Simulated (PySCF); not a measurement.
# [At2]+: forces at shaken geometries

How stiff is [At2]+? Its atoms are displaced at random by several amounts. The structure is generated, not taken from experiment.

Program: PySCF 2.14.0. Level of theory: r2SCAN, At def2-SVP with ECP60; scalar-relativistic core potentials, no spin–orbit coupling. These are calculated values, not measurements.

2 further runs of the same task are left out: 2 for a known fault of the program.

## (1) Where the work starts

2 atoms, charge 1, spin multiplicity 2.

Bond lengths: At1–At2 2.808 Å.

Geometry (Å):

| atom | x (Å) | y (Å) | z (Å) |
| --- | --- | --- | --- |
| At1 | 0.0000 | 0.0000 | 1.4040 |
| At2 | 0.0000 | 0.0000 | -1.4040 |

An earlier session relaxed this geometry at r2SCAN, At def2-SVP with ECP60 (doublet, point group D∞h).

Its energy there is -524.889921 Eh.

## (2) Atoms moved at random, σ = 0.06 Å

The input, run.py (the lines that set the calculation):

```python
mol = gto.M(atom='''
At    -0.04289     0.04063     1.34560
At     0.04289    -0.04063    -1.34560''',
    basis={'At': 'def2-SVP'},
    ecp={'At': 'def2-SVP'},
    charge=1, spin=1)
mf = dft.UKS(mol, xc='R2SCAN')
mf.grids.atom_grid = (50, 194)
mf = mf.density_fit()  # fitting sets: At def2-universal-JKFIT
mf.conv_tol = 1e-08; mf.max_cycle = 55
mf.kernel(dm0)  # dm0: the density of the relaxed state
```

Command:

```sh
OMP_NUM_THREADS=2 python run.py
```

Standard output:

```text
init E= -524.915288827011
  HOMO = -0.425886112684  LUMO = -0.419344834034  gap/eV = 0.17800
cycle= 1 E= -524.88620665621  delta_E= 0.0291  |g|= 0.0263  |ddm|= 0.131
  HOMO = -0.435831417738  LUMO = -0.429249767581  gap/eV = 0.17910
cycle= 2 E= -524.886231920093  delta_E= -2.53e-05  |g|= 0.0261  |ddm|= 0.0773
  HOMO = -0.433303673153  LUMO = -0.426622239184  gap/eV = 0.18181
cycle= 3 E= -524.886709430505  delta_E= -0.000478  |g|= 0.000717  |ddm|= 0.0389
  HOMO = -0.433338776105  LUMO = -0.42663870917  gap/eV = 0.18232
cycle= 4 E= -524.886709552525  delta_E= -1.22e-07  |g|= 0.000357  |ddm|= 0.00169
  HOMO = -0.43330958662  LUMO = -0.426605573176  gap/eV = 0.18243
cycle= 5 E= -524.88670951363  delta_E= 3.89e-08  |g|= 0.000407  |ddm|= 0.00135
  HOMO = -0.433293048893  LUMO = -0.426586436234  gap/eV = 0.18250
cycle= 6 E= -524.886709664917  delta_E= -1.51e-07  |g|= 2.6e-05  |ddm|= 0.000778
  HOMO = -0.433296662435  LUMO = -0.42658887645  gap/eV = 0.18253
cycle= 7 E= -524.88670966627  delta_E= -1.35e-09  |g|= 6.97e-06  |ddm|= 0.000195
  HOMO = -0.433296665269  LUMO = -0.426588973466  gap/eV = 0.18253
Extra cycle  E= -524.886709666529  delta_E= -2.59e-10  |g|= 5.51e-06  |ddm|= 0.000147
converged SCF energy = -524.886709666529  <S^2> = 0.75196177  2S+1 = 2.0019608
```

Wall time 1.7 s (2 threads of Arm Neoverse V1, shared host).

It gives: E = -524.886710 Eh (+0.087 eV from the relaxed state), HOMO -11.79 eV, LUMO -11.61 eV (over both spins), ⟨S²⟩ = 0.752, Mulliken charge on At1 +0.50 e, largest force component 1.646 eV/Å. 

| atom | Fx | Fy | Fz (eV/Å) |
| --- | --- | --- | --- |
| At1 | -0.034 | 0.032 | 1.646 |
| At2 | 0.034 | -0.032 | -1.646 |

## (3) Atoms moved at random, σ = 0.1 Å

run.py (the lines that set the calculation): that of step 2 with these lines changed.

```diff
@@ -1,4 +1,4 @@
 mol = gto.M(atom='''
-At    -0.04289     0.04063     1.34560
-At     0.04289    -0.04063    -1.34560''',
+At     0.04044     0.00496     1.44494
+At    -0.04044    -0.00496    -1.44494''',
     basis={'At': 'def2-SVP'},
```

Command:

```sh
OMP_NUM_THREADS=2 python run.py
```

Standard output:

```text
init E= -524.870633002315
  HOMO = -0.44456854247  LUMO = -0.438280268674  gap/eV = 0.17111
cycle= 1 E= -524.888393673821  delta_E= -0.0178  |g|= 0.0184  |ddm|= 0.0873
  HOMO = -0.436645852992  LUMO = -0.430424512987  gap/eV = 0.16929
cycle= 2 E= -524.888395816767  delta_E= -2.14e-06  |g|= 0.0188  |ddm|= 0.0553
  HOMO = -0.438346754066  LUMO = -0.432184020902  gap/eV = 0.16770
cycle= 3 E= -524.888647637184  delta_E= -0.000252  |g|= 0.000504  |ddm|= 0.0275
  HOMO = -0.438396808361  LUMO = -0.432244836525  gap/eV = 0.16740
cycle= 4 E= -524.888646676893  delta_E= 9.6e-07  |g|= 0.00117  |ddm|= 0.00316
  HOMO = -0.43840413071  LUMO = -0.432253202685  gap/eV = 0.16738
cycle= 5 E= -524.888647976329  delta_E= -1.3e-06  |g|= 0.000205  |ddm|= 0.00254
  HOMO = -0.438427324954  LUMO = -0.432279625018  gap/eV = 0.16729
cycle= 6 E= -524.888648062222  delta_E= -8.59e-08  |g|= 5.25e-05  |ddm|= 0.000992
  HOMO = -0.438416696105  LUMO = -0.432268860615  gap/eV = 0.16729
cycle= 7 E= -524.888648069964  delta_E= -7.74e-09  |g|= 1.02e-05  |ddm|= 0.000418
  HOMO = -0.438417275983  LUMO = -0.432269028044  gap/eV = 0.16730
Extra cycle  E= -524.88864807031  delta_E= -3.45e-10  |g|= 6.91e-06  |ddm|= 0.00015
converged SCF energy = -524.88864807031  <S^2> = 0.75164607  2S+1 = 2.0016454
```

Wall time 1.6 s (2 threads of Arm Neoverse V1, shared host).

It gives: E = -524.888648 Eh (+0.035 eV from the relaxed state), HOMO -11.93 eV, LUMO -11.76 eV (over both spins), ⟨S²⟩ = 0.752, Mulliken charge on At1 +0.50 e, largest force component 0.790 eV/Å. 

| atom | Fx | Fy | Fz (eV/Å) |
| --- | --- | --- | --- |
| At1 | -0.027 | -0.004 | -0.790 |
| At2 | 0.027 | 0.004 | 0.790 |

## (4) Atoms moved at random, σ = 0.03 Å

run.py (the lines that set the calculation): that of step 3 with these lines changed.

```diff
@@ -1,4 +1,4 @@
 mol = gto.M(atom='''
-At     0.04044     0.00496     1.44494
-At    -0.04044    -0.00496    -1.44494''',
+At     0.01109    -0.03332     1.43918
+At    -0.01109     0.03332    -1.43918''',
     basis={'At': 'def2-SVP'},
```

Command:

```sh
OMP_NUM_THREADS=2 python run.py
```

Standard output:

```text
init E= -524.873419548116
  HOMO = -0.44340166832  LUMO = -0.437099423116  gap/eV = 0.17149
cycle= 1 E= -524.888783955737  delta_E= -0.0154  |g|= 0.0158  |ddm|= 0.0754
  HOMO = -0.436635416543  LUMO = -0.430392427247  gap/eV = 0.16988
cycle= 2 E= -524.888785903194  delta_E= -1.95e-06  |g|= 0.0161  |ddm|= 0.0475
  HOMO = -0.438100202986  LUMO = -0.431908061719  gap/eV = 0.16850
cycle= 3 E= -524.888971643149  delta_E= -0.000186  |g|= 0.000451  |ddm|= 0.0237
  HOMO = -0.438138227275  LUMO = -0.431955254831  gap/eV = 0.16825
cycle= 4 E= -524.888970804994  delta_E= 8.38e-07  |g|= 0.00107  |ddm|= 0.00283
  HOMO = -0.438144781528  LUMO = -0.431962763622  gap/eV = 0.16822
cycle= 5 E= -524.888971891248  delta_E= -1.09e-06  |g|= 0.000158  |ddm|= 0.00226
  HOMO = -0.438165348495  LUMO = -0.431986092087  gap/eV = 0.16815
cycle= 6 E= -524.888971942199  delta_E= -5.1e-08  |g|= 4.3e-05  |ddm|= 0.00074
  HOMO = -0.438156571177  LUMO = -0.431977283633  gap/eV = 0.16815
cycle= 7 E= -524.888971947297  delta_E= -5.1e-09  |g|= 7.05e-06  |ddm|= 0.00031
  HOMO = -0.438157012164  LUMO = -0.431977383148  gap/eV = 0.16816
Extra cycle  E= -524.88897194741  delta_E= -1.12e-10  |g|= 3.72e-06  |ddm|= 3.71e-05
converged SCF energy = -524.88897194741  <S^2> = 0.75166464  2S+1 = 2.0016639
```

Run time: 1.6 s. Hardware: 2 threads of Arm Neoverse V1, shared host.

Read off: E = -524.888972 Eh (+0.026 eV from the relaxed state), HOMO -11.92 eV, LUMO -11.75 eV (over both spins), ⟨S²⟩ = 0.752, Mulliken charge on At1 +0.50 e, largest force component 0.690 eV/Å. 

| atom | Fx | Fy | Fz (eV/Å) |
| --- | --- | --- | --- |
| At1 | -0.007 | 0.020 | -0.690 |
| At2 | 0.007 | -0.020 | 0.690 |

## (5) The displacements side by side

| σ (Å) | energy rise (eV) | harmonic estimate −½ F·u (eV) | largest force component (eV/Å) |
| --- | --- | --- | --- |
| 0.06 | 0.087 | 0.093 | 1.65 |
| 0.1 | 0.035 | 0.033 | 0.79 |
| 0.03 | 0.026 | 0.025 | 0.69 |

Every displacement raises the energy. For a harmonic well the rise equals −½ F·u; the two differ by at most 7 % here (a move with σ = 0.06 Å), from anharmonicity, the grid and the small forces left at the relaxed point. These are double-zeta-type bases without diffuse functions. Spin–orbit coupling is left out for this open shell, where it can reorder the states. Open shells may have lower solutions than the one found.
